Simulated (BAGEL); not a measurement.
# C3H2F4 (SMILES F/C=C/C(F)(F)F): HF/STO-3G (density fitting with cc-pvqz-jkfit)

What is the energy change on altering one bond length of C3H2F4 at HF/STO-3G (density fitting with cc-pvqz-jkfit)? 

Program for the calculation: BAGEL 1.2.2.

## (1) The system as given

The species is C3H2F4 (9 atoms), meant as a singlet with charge 0. SMILES: `F/C=C/C(F)(F)F`. Geometry: relaxed at PBE0-D4/def2-TZVP.

Bond lengths: F1–C2 1.325 Å, C2–C3 1.319 Å, C3–C4 1.485 Å, C4–F5 1.341 Å, C4–F6 1.341 Å, C4–F7 1.339 Å, C2–H8 1.083 Å, C3–H9 1.082 Å. Some angles: F1–C2–C3 121.5°, C2–C3–C4 121.6°, C3–C4–F5 111.3°, C3–C4–F6 111.3°, C3–C4–F7 112.7°, F5–C4–F6 106.6°, F5–C4–F7 107.3°, F6–C4–F7 107.3°, F1–C2–H8 113.1°, C3–C2–H8 125.3°.

## (2) The energy at HF/STO-3G (density fitting with cc-pvqz-jkfit)

Contents of hf.json:

```json
{ "bagel": [

{
  "title": "molecule",
  "basis": "sto-3g",
  "df_basis": "cc-pvqz-jkfit",
  "angstrom": true,
  "geometry": [
    { "atom": "F", "xyz": [    0.590290,   -2.058840,    1.419150 ] },
    { "atom": "C", "xyz": [    0.552520,   -1.156780,    0.448730 ] },
    { "atom": "C", "xyz": [   -0.245360,   -0.108770,    0.511630 ] },
    { "atom": "C", "xyz": [   -0.289000,    0.902920,   -0.574830 ] },
    { "atom": "F", "xyz": [   -1.519290,    1.000270,   -1.099280 ] },
    { "atom": "F", "xyz": [    0.030820,    2.122030,   -0.117010 ] },
    { "atom": "F", "xyz": [    0.551000,    0.620850,   -1.578300 ] },
    { "atom": "H", "xyz": [    1.230340,   -1.380110,   -0.366320 ] },
    { "atom": "H", "xyz": [   -0.901340,    0.058430,    1.356220 ] }
  ]
},
{ "title": "hf" },
{ "title": "print", "file": "orbitals.molden", "orbitals": true }

]}
```

Command:

```bash
$ BAGEL_NUM_THREADS=1 BAGEL hf.json > hf.out
```

What it wrote:

```text
* using 1 threads per process

  ===============================================================
  ===============================================================

  *** Geometry ***

  { "atom" : "F", "xyz" : [      1.115486,     -3.890644,      2.681805 ] },
  { "atom" : "C", "xyz" : [      1.044111,     -2.185997,      0.847977 ] },
  { "atom" : "C", "xyz" : [     -0.463663,     -0.205546,      0.966841 ] },
  { "atom" : "C", "xyz" : [     -0.546131,      1.706272,     -1.086271 ] },
  { "atom" : "F", "xyz" : [     -2.871042,      1.890236,     -2.077338 ] },
  { "atom" : "F", "xyz" : [      0.058241,      4.010056,     -0.221117 ] },
  { "atom" : "F", "xyz" : [      1.041239,      1.173236,     -2.982555 ] },
  { "atom" : "H", "xyz" : [      2.325006,     -2.608030,     -0.692244 ] },
  { "atom" : "H", "xyz" : [     -1.703286,      0.110417,      2.562884 ] },

  Number of auxiliary basis functions:      844

  Since a DF basis is specified, we compute 2- and 3-index integrals:
    o Being stored without compression. Storage requirement is 0.009 GB

  Number of basis functions:       37
  Number of electrons      :       56

    * METHOD: MOLECULE                             0.72

  *** RHF ***

  === Nuclear Repulsion ===
   319.6507434587

      * DIIS with orbital gradients will be used.

  === RHF iteration (sto-3g) ===
      0       -505.26483513          0.02325686           0.08
      1       -505.47508748          0.00630723           0.07
      2       -505.49044353          0.00128370           0.07
      3       -505.49192298          0.00030971           0.07
      4       -505.49198466          0.00011418           0.07
      5       -505.49199344          0.00002221           0.07
      6       -505.49199391          0.00000608           0.07
      7       -505.49199395          0.00000210           0.07
      8       -505.49199395          0.00000036           0.07
      9       -505.49199395          0.00000011           0.07
     10       -505.49199395          0.00000004           0.07
     11       -505.49199395          0.00000001           0.07
     12       -505.49199395          0.00000000           0.08
    * SCF iteration converged.

    * Permanent dipole moment:
           (   -0.146994,     0.344211,    -0.161037) a.u.

    * METHOD: HF                                   1.10

    * METHOD: PRINT                                0.01

  ===============================================================
```

It took 2.3 s on 1 thread of AMD EPYC 7R43 (Zen 3), shared host; peak memory 0.096 GiB.

## (3) The distorted shape, same level

Contents of input.json:

```json
{ "bagel" : [

{
  "title" : "molecule",
  "basis" : "sto-3g",
  "df_basis" : "cc-pvqz-jkfit",
  "angstrom" : "true",
  "geometry" : [
    { "atom" : "F", "xyz" : [       0.251385,      -1.947177,       1.826669 ] },
    { "atom" : "C", "xyz" : [       0.213615,      -1.045117,       0.856249 ] },
    { "atom" : "C", "xyz" : [      -0.584265,       0.002893,       0.919149 ] },
    { "atom" : "C", "xyz" : [      -0.627905,       1.014583,      -0.167311 ] },
    { "atom" : "F", "xyz" : [      -1.858195,       1.111933,      -0.691761 ] },
    { "atom" : "F", "xyz" : [      -0.308085,       2.233693,       0.290509 ] },
    { "atom" : "F", "xyz" : [       0.212095,       0.732513,      -1.170781 ] },
    { "atom" : "H", "xyz" : [       1.230340,      -1.380110,      -0.366320 ] },
    { "atom" : "H", "xyz" : [      -1.240245,       0.170093,       1.763739 ] }
  ]
},

{ "title" : "hf" },

{ "title" : "print", "file" : "orbitals.molden", "orbitals" : "true" }

]}
```

Command:

```bash
$ BAGEL_NUM_THREADS=1 BAGEL input.json > input.out
```

What it wrote:

```text
* using 1 threads per process

  ===============================================================
  ===============================================================

  *** Geometry ***

  { "atom" : "F", "xyz" : [      0.475049,     -3.679631,      3.451904 ] },
  { "atom" : "C", "xyz" : [      0.403674,     -1.974985,      1.618076 ] },
  { "atom" : "C", "xyz" : [     -1.104101,      0.005467,      1.736940 ] },
  { "atom" : "C", "xyz" : [     -1.186568,      1.917284,     -0.316172 ] },
  { "atom" : "F", "xyz" : [     -3.511480,      2.101249,     -1.307239 ] },
  { "atom" : "F", "xyz" : [     -0.582196,      4.221068,      0.548982 ] },
  { "atom" : "F", "xyz" : [      0.400801,      1.384249,     -2.212455 ] },
  { "atom" : "H", "xyz" : [      2.325006,     -2.608030,     -0.692244 ] },
  { "atom" : "H", "xyz" : [     -2.343723,      0.321429,      3.332984 ] },

  Number of auxiliary basis functions:      844

  Since a DF basis is specified, we compute 2- and 3-index integrals:
    o Being stored without compression. Storage requirement is 0.009 GB

  Number of basis functions:       37
  Number of electrons      :       56

    * METHOD: MOLECULE                             0.74

  *** RHF ***

  === Nuclear Repulsion ===
   317.6229419499

      * DIIS with orbital gradients will be used.

  === RHF iteration (sto-3g) ===
      0       -505.14275936          0.02375303           0.07
      1       -505.35631353          0.00703755           0.07
      2       -505.37467413          0.00137894           0.07
      3       -505.37632920          0.00034230           0.07
      4       -505.37641183          0.00010940           0.07
      5       -505.37642043          0.00003869           0.07
      6       -505.37642147          0.00001098           0.07
      7       -505.37642157          0.00000329           0.07
      8       -505.37642158          0.00000080           0.07
      9       -505.37642158          0.00000021           0.07
     10       -505.37642158          0.00000007           0.07
     11       -505.37642158          0.00000002           0.08
     12       -505.37642158          0.00000001           0.08
    * SCF iteration converged.

    * Permanent dipole moment:
           (   -0.194882,     0.412524,    -0.163443) a.u.

    * METHOD: HF                                   1.06

    * METHOD: PRINT                                0.01

  ===============================================================
```

Run time: 2.3 s. Hardware: 1 thread of AMD EPYC 7R43 (Zen 3), shared host; peak memory 0.098 GiB.

## (4) Summary of results

Level: HF/STO-3G (density fitting with cc-pvqz-jkfit).

```
                                                         quantity          value
                                        first shape: total energy  -505.49199 Eh
                                       first shape: dipole moment         1.04 D
                                         first shape: HOMO energy       -9.08 eV
                                         first shape: LUMO energy        7.41 eV
                                       first shape: HOMO–LUMO gap       16.49 eV
                                    distorted shape: total energy  -505.37642 Eh
                                   distorted shape: dipole moment         1.23 D
                                     distorted shape: HOMO energy       -9.01 eV
                                     distorted shape: LUMO energy        7.36 eV
                                   distorted shape: HOMO–LUMO gap       16.37 eV
energy change with the C2–H8 bond stretched from 1.083 to 1.625 Å       3.145 eV
```

**Reading.** With the C2–H8 bond stretched from 1.083 to 1.625 Å the energy rises by 3.14 eV (303 kJ/mol). The first shape isn't relaxed at this level, so the change isn't measured from a minimum. The minimal basis adds a large error of its own.
